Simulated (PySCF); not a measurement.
**One shape, several levels: C2H3Br (vinyl bromide)**

Aim: a comparison of 4 runs (HF/STO-3G, HF/3-21G, B3LYP/6-31G*, SCS-MP2/aug-cc-pVDZ) of C2H3Br (vinyl bromide). Input form: a Python script.

The results are computed with PySCF 2.14.0.

2 further runs of the same task are left out: 1 that didn't finish, 1 set aside as unsound or not needed.

### Step 1. The system as given

C2H3Br has 6 atoms, charge 0, and is taken as a singlet. SMILES: `C=CBr`. Geometry: relaxed at PBE0-D4/def2-TZVP.

Bond lengths: C1–C2 1.319 Å, C2–Br3 1.881 Å, C1–H4 1.083 Å, C1–H5 1.084 Å, C2–H6 1.082 Å. Angles: C1–C2–Br3 123.4°, C1–C2–H6 124.1°, Br3–C2–H6 112.6°, C2–C1–H4 122.5°, C2–C1–H5 119.4°, H4–C1–H5 118.1°.

### Step 2. A single-point energy at HF/STO-3G (run 1)

job.py

```python
# C=CBr
from pyscf import gto, scf

mol = gto.Mole()
mol.atom = [
    ('C', (-0.550460, 0.207600, -0.473000)),
    ('C', (0.418150, 0.025740, 0.403150)),
    ('Br', (1.201850, -1.649360, 0.746820)),
    ('H', (-0.963860, -0.603240, -1.059290)),
    ('H', (-0.955390, 1.202650, -0.619610)),
    ('H', (0.849720, 0.816610, 1.001930)),
]
mol.max_memory = 1860
mol.verbose = 3
mol.basis = 'sto-3g'
mol.build()

mf = scf.RHF(mol)
mf.conv_tol = 1e-10
mf.kernel()
if not mf.converged:
    mf = mf.newton().run(mf.mo_coeff, mf.mo_occ)

etot = mf.e_tot
print('E = %.10f Eh' % etot)
```

Run with:

```bash
OMP_NUM_THREADS=1 python job.py
```

Output:

```text
converged SCF energy = -2621.17032570183
E = -2621.1703257018 Eh
```

Run time: 0.73 s. Hardware: 1 thread of Arm Neoverse V1, shared host; peak memory 0.1 GiB.

### Step 3. The energy at HF/3-21G (run 2)

input.py

```python
# C=CBr
from pyscf import gto, scf

system = gto.M(
    atom='''
C     -0.550460     0.207600    -0.473000
C      0.418150     0.025740     0.403150
Br     1.201850    -1.649360     0.746820
H     -0.963860    -0.603240    -1.059290
H     -0.955390     1.202650    -0.619610
H      0.849720     0.816610     1.001930
''',
    basis='3-21g',
    max_memory=1860,
    verbose=4,
)

mf = scf.RHF(system)
mf.conv_tol = 1e-10
mf.kernel()
if not mf.converged:
    mf = mf.newton().run(mf.mo_coeff, mf.mo_occ)

energy = mf.e_tot
print(f'total energy: {energy:.8f} hartree')
```

Run with:

```bash
OMP_NUM_THREADS=1 python input.py
```

Output:

```text
PySCF version 2.14.0

[... 62 lines left out ...]
converged SCF energy = -2637.07018984682
total energy: -2637.07018985 hartree
```

It took 0.75 s on 1 thread of Arm Neoverse V1, shared host; peak memory 0.1 GiB.

### Step 4. The energy at B3LYP/6-31G(d) (spherical functions) (run 3)

job.py

```python
from pyscf import gto, dft

mol = gto.M(
    atom='''
C       -0.550460       0.207600      -0.473000
C        0.418150       0.025740       0.403150
Br       1.201850      -1.649360       0.746820
H       -0.963860      -0.603240      -1.059290
H       -0.955390       1.202650      -0.619610
H        0.849720       0.816610       1.001930
''',
    spin=0,
    verbose=3,
    max_memory=1860,
    basis='6-31g*',
)

myscf = dft.RKS(mol)
myscf.xc = 'b3lyp'
myscf.conv_tol = 1e-10
myscf.grids.level = 5
myscf.kernel()
if not myscf.converged:
    myscf = myscf.newton().run(myscf.mo_coeff, myscf.mo_occ)

e_final = myscf.e_tot
print(f'total energy: {e_final:.8f} hartree')
```

Run with:

```bash
OMP_NUM_THREADS=1 python job.py
```

Output:

```text
converged SCF energy = -2651.85980193962
total energy: -2651.85980194 hartree
```

Wall time 11 s (1 thread of Arm Neoverse V1, shared host); peak memory 0.35 GiB.

### Step 5. The energy at SCS-MP2/aug-cc-pVDZ (run 4)

input.py

```python
from pyscf import gto, mp

mol = gto.Mole()
mol.atom = '''
C     -0.550460     0.207600    -0.473000
C      0.418150     0.025740     0.403150
Br     1.201850    -1.649360     0.746820
H     -0.963860    -0.603240    -1.059290
H     -0.955390     1.202650    -0.619610
H      0.849720     0.816610     1.001930
'''
mol.basis = 'aug-cc-pvdz'
mol.max_memory = 1860
mol.spin = 0
mol.verbose = 3
mol.build()

myscf = mol.RHF()
myscf.conv_tol = 1e-10
myscf.kernel()
if not myscf.converged:
    myscf = myscf.newton().run(myscf.mo_coeff, myscf.mo_occ)

pt = mp.MP2(myscf, frozen=11).run()
energy = myscf.e_tot + 1.2 * pt.e_corr_os + pt.e_corr_ss / 3
print('Final energy', energy)
```

Run with:

```bash
OMP_NUM_THREADS=1 python input.py
```

Output:

```text
converged SCF energy = -2649.84924511809
E(RMP2) = -2650.26927276513  E_corr = -0.420027647036767
E(SCS-RMP2) = -2650.26007987204  E_corr = -0.410834753947319
Final energy -2650.260079872042
```

It took 4.2 s on 1 thread of Arm Neoverse V1, shared host; peak memory 0.32 GiB.

### Step 6. The series

| run | level | integration grid | frozen core orbitals | energy (Eh) | dipole moment (D) of the reference | HOMO energy (eV) | LUMO energy (eV) | wall time |
| --- | --- | --- | --- | --- | --- | --- | --- | --- |
| 1 | HF/STO-3G | – | – | -2621.170326 | 1.40 | -7.81 | 8.15 | 0.73 s |
| 2 | HF/3-21G | – | – | -2637.070190 | 1.62 | -9.72 | 4.37 | 0.75 s |
| 3 | B3LYP/6-31G* (spherical functions) | 5 | – | -2651.859802 | 1.54 | -6.99 | -0.06 | 11 s |
| 4 | SCS-MP2/aug-cc-pVDZ | – | 11 | -2650.260080 | 1.75 | -9.95 | 0.98 | 4.2 s |

### Step 7. What came out

```
                                           quantity           value
                                run 4: total energy  -2650.26008 Eh
        run 4: dipole moment (Hartree–Fock density)          1.75 D
         run 4: HOMO energy (Hartree–Fock orbitals)        -9.95 eV
         run 4: LUMO energy (Hartree–Fock orbitals)         0.98 eV
       run 4: HOMO–LUMO gap (Hartree–Fock orbitals)        10.93 eV
run 4: correlation energy (11 core orbitals frozen)      -410.8 mEh
```

What this shows: Over runs 1, 2, 3 the dipole moment (its size) runs from 1.40 D (HF/STO-3G) to 1.62 D (HF/3-21G). Over runs 1, 2, 3 the HOMO–LUMO gap runs from 6.93 eV (B3LYP/6-31G*) to 15.97 eV (HF/STO-3G). The two ends differ in method and basis. In run 1 the basis is minimal, so the values are rough. All runs together took 17 s, the longest 11 s.
